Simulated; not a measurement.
# Ga: what a guessed cell relaxes into

The task: take a trial cell of Ga to zero force and stress.

Program: an electronic-structure code. Level of theory: DFT PBE, scalar-relativistic, plane waves, PAW. These are calculated values, not measurements.

2 further runs of the same task are left out: 1 that didn't finish, 1 set aside as unsound or not needed. Runs told in other sessions of the task aren't counted.

## (1) The starting structure

It takes space group Cmmm (No. 65, orthorhombic). Conventional cell: a = 2.508 Å, b = 4.197 Å, c = 3.343 Å, α = 90.00°, β = 90.00°, γ = 90.00°. Ga (site symmetry mmm) has 6 Ga at 2.44 to 2.51 Å in its first shell of neighbours.

Coordinates:

```cif
data_structure
_symmetry_space_group_name_H-M 'P 1'
_symmetry_Int_Tables_number 1
_cell_length_a 2.4445
_cell_length_b 2.4445
_cell_length_c 3.3434
_cell_angle_alpha 90.000
_cell_angle_beta 90.000
_cell_angle_gamma 118.265
_cell_volume 17.60
loop_
_atom_site_label
_atom_site_type_symbol
_atom_site_fract_x
_atom_site_fract_y
_atom_site_fract_z
_atom_site_occupancy
Ga1 Ga 0.50000 0.50000 0.00000 1
```

The cell is invented: random cell by space group and Wyckoff sites (Cmmm, No. 65). Lengths come from tabulated atomic sizes and are only a guess.

## (2) Probe: one point on a coarse mesh

input.yaml

```yaml
crystal:
  lattice:
    - [1.25418374, -2.09829267, 0.0]
    - [1.25418374, 2.09829267, 0.0]
    - [0.0, 0.0, 3.3433773]
  atoms:
    - { symbol: Ga, position: [0.5, 0.5, 0.0] }
basis:
  ecutwfc: 420
kpoints:
  mp_grid: { grid: [8, 8, 6] }
hamiltonian:
  xc: pbe
scf:
  occupations: { method: gaussian, width: 0.1 }
  lower_state_search: "off"
output:
  forces: true
  stress: true
  eigenvalues: true
```

On the command line:

```
$ dft run input.yaml --threads 1 --pin off --max-ram 2560MiB --backend cpu --events-out ev --progress --plain --runs-dir out
```

The program printed, shortened:

```text
[...]
SCF converged after 7 iterations
Free energy (F): -3782.419158 eV
[...]
E sigma→0 (E₀):  -3782.416901 eV
Entropy (-TS):   -0.004513 eV (-4.513 meV/atom)
Fermi energy:    10.493079 eV
[...]
--- Forces (eV/Å), atoms counted from 1 ---
  atom   1  Ga     0.00000000     0.00000000     0.00000000
[...]
--- Stress (GPa, compression-positive) ---
       33.839865      -0.000000      -0.000000
       -0.000000      34.861288      -0.000000
       -0.000000      -0.000000      -7.917946
  P = ⅓ Tr σ = 20.2611 GPa (202.611 kbar)
--- Band table (eV; the first three rows and the last of 84) ---
  k-point 0: bands = ["-5.3052", "-4.9765", "-4.8345", "-4.4333", "-4.4049", "-1.5027", "11.7677", "15.9637", "29.5121", "30.0062", "31.7846"]
[...]
```

Wall time 2.5 s (1 thread of Intel Xeon at 2.50GHz (Skylake/Cascade Lake), shared host); peak memory 0.3 GiB.

Read-out: pressure 20.3 GPa, largest force 0.00 eV/Å, gap on this mesh none (metal). A cheap, loose relaxation comes first.

## (3) A loose first relaxation

Changes to input.yaml since step 2:

```diff
@@ -20 +20,6 @@
   eigenvalues: true
+relax:
+  adjacent_minimum: "off"
+  f_tol: 0.04
+  max_steps: 70
+  cell: { stress_tol: 0.4 }
```

On the command line:

```
$ dft run input.yaml --threads 1 --pin off --max-ram 2560MiB --backend cpu --events-out ev --progress --plain --runs-dir out
```

The program printed:

```text
Warning: RAYON_NUM_THREADS=1 ignored (pool sized by the plan → 1); use --threads N
Engine: dft, x86_64-unknown-linux-gnu
Pseudopotentials: kind: paw
Pseudopotential: Ga, paw, valence charge 13, recommended cutoff 420 eV (normal), Ga.paw
Functional definition: PBE
  parameter kappa = 0.804
  parameter beta = 0.06672455060314922
  exchange = pbe_x(kappa = kappa, mu = beta*pi^2/3)
  correlation = pbe_c(beta = beta)
Crystal: 1 atoms, lattice volume = 17.597 Å³
Basis set: ecut = 420 eV, 329 PW (Γ), exchange–correlation on 36×36×48 points (8 copies of the dense FFT grid, shifted against one another)
Bands: 11, of which v1, the nominal top of the filled ones, is band 7 counted from 1 (6 counted from 0)
Symmetry: 8 space group operations
Space group: Cmmm (ITA 65), of the structure as read, at distance tolerance 2.6e-5 Å
k-points: 84 of 384
Non-local potential: Ga, projectors of the file, l = 0: 2, l = 1: 2, l = 2: 3, l = 3: 1
PAW form: soft (Blöchl's): semilocal exchange-correlation on the pseudo side does not see the compensation charge
PAW one-centre angular grid: Ga, 590 points (default); XC on 64 Gauss nodes
Initial density: superposition of atomic densities (neutral atoms: chi_scale 0, normalization atom), corrected by the library's trained network
Initial wavefunctions: pseudopotential atomic-orbital guess
Functional: x = pbe(κ = 0.804, μ = 0.2195149727645171), c = pbe(β = 0.06672455060314922)
SCF iter   1: F=—  HF=-3782.419197 eV  |F-HF|=—  |Δ(HF+E_count)|=         —  Δρ=2.75e-3  dr2=6.86e-4  ethr=1.77e-3  ⟨swp⟩=4.8  Hψ=5439  notcnv=0
preconditioner: auto → none  [metal: Δε(μ)=0.038 eV  Ē_g=22.826 eV  σ=0.100 eV  W_gap=0.21  n_scr=2 (ndim 8)  ℏωp=31.9 eV  f_vac=0.000  D(μ)=0.89/eV (n_scr^D=8)  sad-step TF]
SCF iter   2: F=—  HF=-3782.419136 eV  |F-HF|=—  |Δ(HF+E_count)|=   6.03e-5  Δρ=1.26e-3  dr2=2.48e-4  ethr=5.28e-6  ⟨swp⟩=2.1  Hψ=1912  notcnv=0
SCF iter   3: F=—  HF=-3782.419242 eV  |F-HF|=—  |Δ(HF+E_count)|=   1.06e-4  Δρ=9.92e-4  dr2=9.94e-5  ethr=1.91e-6  ⟨swp⟩=2.0  Hψ=1439  notcnv=0
SCF iter   4: F=—  HF=-3782.419160 eV  |F-HF|=—  |Δ(HF+E_count)|=   8.25e-5  Δρ=1.89e-4  dr2=4.16e-6  ethr=7.65e-7  ⟨swp⟩=2.0  Hψ=1384  notcnv=0
SCF iter   5: F=—  HF=-3782.419158 eV  |F-HF|=—  |Δ(HF+E_count)|=   1.71e-6  Δρ=1.08e-4  dr2=8.82e-7  ethr=3.20e-8  ⟨swp⟩=2.0  Hψ=1439  notcnv=0
SCF iter   6: F=—  HF=-3782.419158 eV  |F-HF|=—  |Δ(HF+E_count)|=   3.98e-7  Δρ=5.31e-5  dr2=2.27e-7  ethr=6.78e-9  ⟨swp⟩=2.6  Hψ=1368  notcnv=0
SCF iter   7: F=-3782.419158 eV  HF=-3782.419158 eV  |F-HF|=4.59e-8  |Δ(HF+E_count)|=   1.27e-7  Δρ=1.80e-5  dr2=2.75e-8  ethr=7.69e-10  ⟨swp⟩=5.5  Hψ=4191  notcnv=0
SCF 1 converged in 7 iterations: F = -3782.419158 eV  dr2 = 2.75e-8
relax step   1: F+E_penalty+E_count = -3782.41915762 eV  Δ(F+E_penalty+E_count) = +0.000e0 eV  max|allowed force component| = 0.000e0 eV/Å  Δτ_max = 0.0000 Å  P = +20.261 GPa  Ω = 17.597 Å³  (7 SCF iters, dr2 threshold 1.00e-7 eV, accepted)
Crystal: 1 atoms, lattice volume = 18.347 Å³
Basis set: ecut = 420 eV, 361 PW (Γ), exchange–correlation on 36×36×48 points (8 copies of the dense FFT grid, shifted against one another)
Initial density: handed on by an earlier stage of this run
Initial wavefunctions: those handed on with the density
iter 1 solved again at ethr=3.85e-5 eV; its pass at ethr=3.10e-3 eV (dr2=5.00e-3 eV) is discarded
SCF iter   1: F=—  HF=-3782.741727 eV  |F-HF|=—  |Δ(HF+E_count)|=         —  Δρ=5.50e-3  dr2=4.98e-3  ethr=3.85e-5  ⟨swp⟩=1.7  Hψ=8879  notcnv=0
preconditioner: auto → none  [metal: Δε(μ)=0.099 eV  Ē_g=22.258 eV  σ=0.100 eV  W_gap=0.45  n_scr=2 (ndim 8)  ℏωp=31.3 eV  f_vac=0.000  D(μ)=0.54/eV (n_scr^D=2)]
SCF iter   2: F=—  HF=-3782.740364 eV  |F-HF|=—  |Δ(HF+E_count)|=   1.36e-3  Δρ=2.27e-3  dr2=5.57e-4  ethr=3.83e-5  ⟨swp⟩=2.4  Hψ=1649  notcnv=0
SCF iter   3: F=—  HF=-3782.740258 eV  |F-HF|=—  |Δ(HF+E_count)|=   1.06e-4  Δρ=7.67e-4  dr2=8.72e-5  ethr=4.28e-6  ⟨swp⟩=2.0  Hψ=1374  notcnv=0
SCF iter   4: F=—  HF=-3782.740227 eV  |F-HF|=—  |Δ(HF+E_count)|=   3.05e-5  Δρ=2.72e-4  dr2=3.64e-6  ethr=6.71e-7  ⟨swp⟩=2.0  Hψ=1471  notcnv=0
SCF iter   5: F=-3782.740230 eV  HF=-3782.740230 eV  |F-HF|=5.36e-9  |Δ(HF+E_count)|=   2.85e-6  Δρ=1.27e-5  dr2=2.13e-8  ethr=7.69e-10  ⟨swp⟩=5.6  Hψ=6326  notcnv=0
SCF 2 converged in 5 iterations: F = -3782.740230 eV  dr2 = 2.13e-8
relax step   2: F+E_penalty+E_count = -3782.74023011 eV  Δ(F+E_penalty+E_count) = -3.211e-1 eV  max|allowed force component| = 0.000e0 eV/Å  Δτ_max = 0.0000 Å  P = +10.852 GPa  Ω = 18.347 Å³  energy of the carried Pulay correction = -3.262e-4 eV  (5 SCF iters, dr2 threshold 1.00e-7 eV, accepted)
Crystal: 1 atoms, lattice volume = 18.817 Å³
Basis set: ecut = 420 eV, 373 PW (Γ), exchange–correlation on 36×36×48 points (8 copies of the dense FFT grid, shifted against one another)
iter 1 solved again at ethr=3.14e-5 eV; its pass at ethr=3.10e-3 eV (dr2=4.09e-3 eV) is discarded
SCF iter   1: F=—  HF=-3782.909229 eV  |F-HF|=—  |Δ(HF+E_count)|=         —  Δρ=4.29e-3  dr2=3.92e-3  ethr=3.14e-5  ⟨swp⟩=2.0  Hψ=9526  notcnv=0
preconditioner: auto → none  [metal: Δε(μ)=0.087 eV  Ē_g=21.815 eV  σ=0.100 eV  W_gap=0.45  n_scr=2 (ndim 8)  ℏωp=30.9 eV  f_vac=0.000  D(μ)=0.41/eV (n_scr^D=0)]
SCF iter   2: F=—  HF=-3782.908146 eV  |F-HF|=—  |Δ(HF+E_count)|=   1.08e-3  Δρ=1.59e-3  dr2=4.67e-4  ethr=3.01e-5  ⟨swp⟩=1.8  Hψ=1274  notcnv=0
SCF iter   3: F=—  HF=-3782.908054 eV  |F-HF|=—  |Δ(HF+E_count)|=   9.14e-5  Δρ=3.66e-4  dr2=1.94e-5  ethr=3.59e-6  ⟨swp⟩=2.0  Hψ=1417  notcnv=0
SCF iter   4: F=—  HF=-3782.908045 eV  |F-HF|=—  |Δ(HF+E_count)|=   9.43e-6  Δρ=2.13e-4  dr2=2.63e-6  ethr=1.49e-7  ⟨swp⟩=3.1  Hψ=1923  notcnv=0
SCF iter   5: F=—  HF=-3782.908046 eV  |F-HF|=—  |Δ(HF+E_count)|=   1.38e-6  Δρ=2.81e-5  dr2=1.19e-7  ethr=2.02e-8  ⟨swp⟩=2.0  Hψ=1454  notcnv=0
SCF iter   6: F=-3782.908046 eV  HF=-3782.908046 eV  |F-HF|=5.62e-9  |Δ(HF+E_count)|=   7.79e-8  Δρ=6.27e-6  dr2=5.03e-9  ethr=7.69e-10  ⟨swp⟩=6.9  Hψ=5308  notcnv=0
SCF 3 converged in 6 iterations: F = -3782.908046 eV  dr2 = 5.03e-9
relax step   3: F+E_penalty+E_count = -3782.90804609 eV  Δ(F+E_penalty+E_count) = -1.678e-1 eV  max|allowed force component| = 0.000e0 eV/Å  Δτ_max = 0.0000 Å  P = +4.931 GPa  Ω = 18.817 Å³  energy of the carried Pulay correction = -5.295e-4 eV  (6 SCF iters, dr2 threshold 1.00e-7 eV, accepted)
[... from here on, the SCF cycles and remarks between the steps are left out ...]
relax step   4: F+E_penalty+E_count = -3782.95566304 eV  Δ(F+E_penalty+E_count) = -4.762e-2 eV  max|allowed force component| = 0.000e0 eV/Å  Δτ_max = 0.0000 Å  P = +0.966 GPa  Ω = 19.065 Å³  energy of the carried Pulay correction = -6.409e-4 eV  (6 SCF iters, dr2 threshold 1.00e-7 eV, accepted)
relax step   5: F+E_penalty+E_count = -3782.95682364 eV  Δ(F+E_penalty+E_count) = -1.161e-3 eV  max|allowed force component| = 0.000e0 eV/Å  Δτ_max = 0.0000 Å  P = +0.428 GPa  Ω = 19.133 Å³  energy of the carried Pulay correction = -6.695e-4 eV  (4 SCF iters, dr2 threshold 1.00e-7 eV, accepted)
relax step   6: F+E_penalty+E_count = -3782.95728394 eV  Δ(F+E_penalty+E_count) = -4.603e-4 eV  max|allowed force component| = 0.000e0 eV/Å  Δτ_max = 0.0000 Å  P = +0.088 GPa  Ω = 19.296 Å³  energy of the carried Pulay correction = -7.316e-4 eV  (4 SCF iters, dr2 threshold 1.00e-7 eV, accepted)
relax step   7: F+E_penalty+E_count = -3782.95752884 eV  Δ(F+E_penalty+E_count) = -2.449e-4 eV  max|allowed force component| = 0.000e0 eV/Å  Δτ_max = 0.0000 Å  P = -0.037 GPa  Ω = 19.371 Å³  energy of the carried Pulay correction = -7.601e-4 eV  (4 SCF iters, dr2 threshold 1.00e-7 eV, accepted)
relax step   8: F+E_penalty+E_count = -3782.95659338 eV  Δ(F+E_penalty+E_count) = +9.355e-4 eV  max|allowed force component| = 0.000e0 eV/Å  Δτ_max = 0.0000 Å  P = -0.064 GPa  Ω = 19.562 Å³  energy of the carried Pulay correction = -8.309e-4 eV  (6 SCF iters, rejected (line search))
relax step   9: F+E_penalty+E_count = -3782.95735496 eV  Δ(F+E_penalty+E_count) = +1.739e-4 eV  max|allowed force component| = 0.000e0 eV/Å  Δτ_max = 0.0000 Å  P = -0.031 GPa  Ω = 19.464 Å³  energy of the carried Pulay correction = -7.945e-4 eV  (6 SCF iters, rejected (line search))
relax step  10: F+E_penalty+E_count = -3782.95760277 eV  Δ(F+E_penalty+E_count) = -7.392e-5 eV  max|allowed force component| = 0.000e0 eV/Å  Δτ_max = 0.0000 Å  P = -0.015 GPa  Ω = 19.399 Å³  energy of the carried Pulay correction = -7.704e-4 eV  (6 SCF iters, accepted)
relax step  11: F+E_penalty+E_count = -3782.96217906 eV  Δ(F+E_penalty+E_count) = -4.576e-3 eV  max|allowed force component| = 0.000e0 eV/Å  Δτ_max = 0.0000 Å  P = +0.498 GPa  Ω = 19.399 Å³  stress off target by 8.23e-1 GPa  SCF on the basis re-selected at this cell (its energy is not comparable with the rows above)  (6 SCF iters)
relax step  12: F+E_penalty+E_count = -3782.96247500 eV  Δ(F+E_penalty+E_count) = -2.959e-4 eV  max|allowed force component| = 0.000e0 eV/Å  Δτ_max = 0.0000 Å  P = +0.098 GPa  Ω = 19.557 Å³  energy of the carried Pulay correction = -5.061e-5 eV  (4 SCF iters, dr2 threshold 1.00e-7 eV, accepted)
iter 1 solved again at ethr=8.86e-8 eV; its pass at ethr=3.10e-3 eV (dr2=1.15e-5 eV) is discarded
SCF iter   1: F=—  HF=-3782.962486 eV  |F-HF|=—  |Δ(HF+E_count)|=         —  Δρ=1.92e-4  dr2=1.58e-7  ethr=8.86e-8  ⟨swp⟩=2.3  Hψ=7459  notcnv=0
preconditioner: auto → none  [metal: Δε(μ)=0.105 eV  Ē_g=21.399 eV  σ=0.100 eV  W_gap=0.50  n_scr=2 (ndim 8)  ℏωp=30.3 eV  f_vac=0.000  D(μ)=0.27/eV (n_scr^D=0)]
SCF iter   2: F=—  HF=-3782.962514 eV  |F-HF|=—  |Δ(HF+E_count)|=   2.83e-5  Δρ=9.61e-5  dr2=4.19e-8  ethr=1.22e-9  ⟨swp⟩=2.0  Hψ=1376  notcnv=0
SCF iter   3: F=—  HF=-3782.962527 eV  |F-HF|=—  |Δ(HF+E_count)|=   1.21e-5  Δρ=1.12e-5  dr2=3.35e-9  ethr=3.22e-10  ⟨swp⟩=2.1  Hψ=1468  notcnv=0
SCF iter   4: F=-3782.962527 eV  HF=-3782.962527 eV  |F-HF|=6.10e-10  |Δ(HF+E_count)|=   1.28e-7  Δρ=7.41e-7  dr2=1.09e-11  ethr=4.92e-12  ⟨swp⟩=4.2  Hψ=2941  notcnv=0
SCF 13 converged in 4 iterations: F = -3782.962527 eV  dr2 = 1.09e-11
relax step  13: F+E_penalty+E_count = -3782.96252664 eV  Δ(F+E_penalty+E_count) = -5.164e-5 eV  max|allowed force component| = 0.000e0 eV/Å  Δτ_max = 0.0000 Å  P = +0.096 GPa  Ω = 19.557 Å³  stress off target by 1.39e-1 GPa  SCF on the basis re-selected at this cell (its energy is not comparable with the rows above)  (4 SCF iters)
basis re-selected at this cell: Δ(F+E_penalty+E_count) = -5.164e-5 eV, ΔP = -0.002 GPa vs the last step (what re-selecting the basis moved, of the pressure what is left beyond the Pulay correction that the steps carried, after the strain that the cell walked since its last selection, with what the two solves' SCF thresholds leave and, on support functions, any second-order correction that the steps lacked; it is no measure of the basis error at this ecutwfc). This SCF's stress stands 1.39e-1 GPa from its target on what of the cell is left free (relax.cell.stress_tol is 4.00e-1 GPa) and its largest allowed force component is 0.00e0 eV/Å (relax.f_tol is 4.00e-2 eV/Å): within both
SCF converged after 4 iterations
Free energy (F): -3782.962527 eV
Harris-Foulkes:  -3782.962527 eV  (|F-HF|=6.10e-10)
Internal energy: -3782.961152 eV  (E = F + TS)
E sigma→0 (E₀):  -3782.961839 eV
Entropy (-TS):   -0.001375 eV (-1.375 meV/atom)
Fermi energy:    9.166103 eV
--- Per-component energies (eV) ---
  E_band       = -42.634161
  E_kinetic    = 114.637621
  E_local      = -1840.527339  (includes V_loc(G=0)·N_el)
  E_nonlocal   = 422.271170
  E_hartree    = 862.483037
  E_xc         = -69.279021
  E_vxc        = -58.025134  (∫ρ·V_xc dr)
  E_paw        = -1985.713957  (= ΣΔE_a)
  E_vpaw       = -405.956437  (= ΣTr[D̂ρ^β])
  E_aug_tail   = -0.000111  (compensation charges beyond the density's cutoff)
  E_ewald      = -1286.832553
  E_smearing   = -0.001375  (= −TS)
  E_closure    = 0.000000  (closes the sum)
  Σ components = -3782.962527   (vs F -3782.962527, Δ=0.00e0)
--- Forces (eV/Å), atoms counted from 1 ---
  atom   1  Ga     0.00000000    -0.00000000     0.00000000
  max |Σ_I F_I| component: 3.16e-30 eV/Å
--- Stress (GPa, compression-positive) ---
        0.105149      -0.000000      -0.000000
       -0.000000       0.139018       0.000000
       -0.000000       0.000000       0.043091
  P = ⅓ Tr σ = 0.0958 GPa (0.958 kbar)
--- Band table (eV; the first three rows and the last of 84) ---
  k-point 0: bands = ["-5.9813", "-5.7826", "-5.7468", "-5.5320", "-5.5249", "-1.6879", "15.5591", "19.0247", "21.6425", "22.0259", "25.8177"]
  k-point 1: bands = ["-5.9341", "-5.7789", "-5.7433", "-5.5513", "-5.5438", "-1.1978", "11.5574", "22.1236", "22.5082", "23.7657", "26.2311"]
  k-point 2: bands = ["-5.8455", "-5.7715", "-5.7362", "-5.5896", "-5.5815", "0.2295", "7.1900", "23.3752", "23.7636", "27.4326", "27.7283"]
  k-point 83: bands = ["-5.9226", "-5.8663", "-5.6645", "-5.4417", "-5.4311", "8.0359", "8.4713", "9.8754", "13.7603", "18.7923", "23.6232"]
--- Relaxed structure (11 steps of the walk, 9 accepted, 2 SCFs on fresh bases) ---
  F+E_penalty+E_count = -3782.96252664 eV   max|allowed force component| = 0.000e0 eV/Å   (the final SCF, on the basis selected at the relaxed cell)
  cell:  # Å, volume = 19.5569 Å³
    - [1.410748168312704, -2.3967848219267465, 7.09212203109184e-19]
    - [1.410748168312704, 2.3967848219267465, 7.092122031091641e-19]
    - [1.890603350317877e-18, -1.58437620337408e-32, 2.8919529748138992]
  atoms:
    - { symbol: Ga, position: [0.5, 0.5, 0.0] }
```

Run time: 35 s. Hardware: 1 thread of Intel Xeon at 2.50GHz (Skylake/Cascade Lake), shared host; peak memory 0.31 GiB.

Step by step:

```csv
step,E - E(step 1) (eV/cell),largest force component (eV/Å),pressure (GPa),volume (Å³)
1,0.0000,0.0000,20.26,17.60
2,-0.3211,0.0000,10.85,18.35
3,-0.4889,0.0000,4.93,18.82
4,-0.5365,0.0000,0.97,19.06
5,-0.5377,0.0000,0.43,19.13
6,-0.5381,0.0000,0.09,19.30
7,-0.5384,0.0000,-0.04,19.37
8,-0.5374,0.0000,-0.06,19.56
9,-0.5382,0.0000,-0.03,19.46
10,-0.5384,0.0000,-0.02,19.40
11,-0.5430,0.0000,0.50,19.40
12,-0.5433,0.0000,0.10,19.56
13,-0.5434,0.0000,0.10,19.56
```

Step 1 is the start. Steps 11, 13 each repeat the geometry before them on a plane-wave basis chosen anew, so the energy can jump there without any move. Steps 8, 9 were tried and not accepted.

Lengths and angles in the start's conventional setting:

|  | before | after | change |
| --- | --- | --- | --- |
| a (Å) | 2.508 | 2.821 | +12.5 % |
| b (Å) | 4.197 | 4.794 | +14.2 % |
| c (Å) | 3.343 | 2.892 | -13.5 % |
| volume (Å³/atom) | 17.60 | 19.56 | +11.1 % |
| shortest distance (Å) | 2.445 | 2.781 | +13.8 % |
| space group (0.01 Å) | Cmmm | Cmmm | same |

Forces and stress were held to the start's 8 operations: a distortion of lower symmetry was not tested.

[end of part 1 of 2]
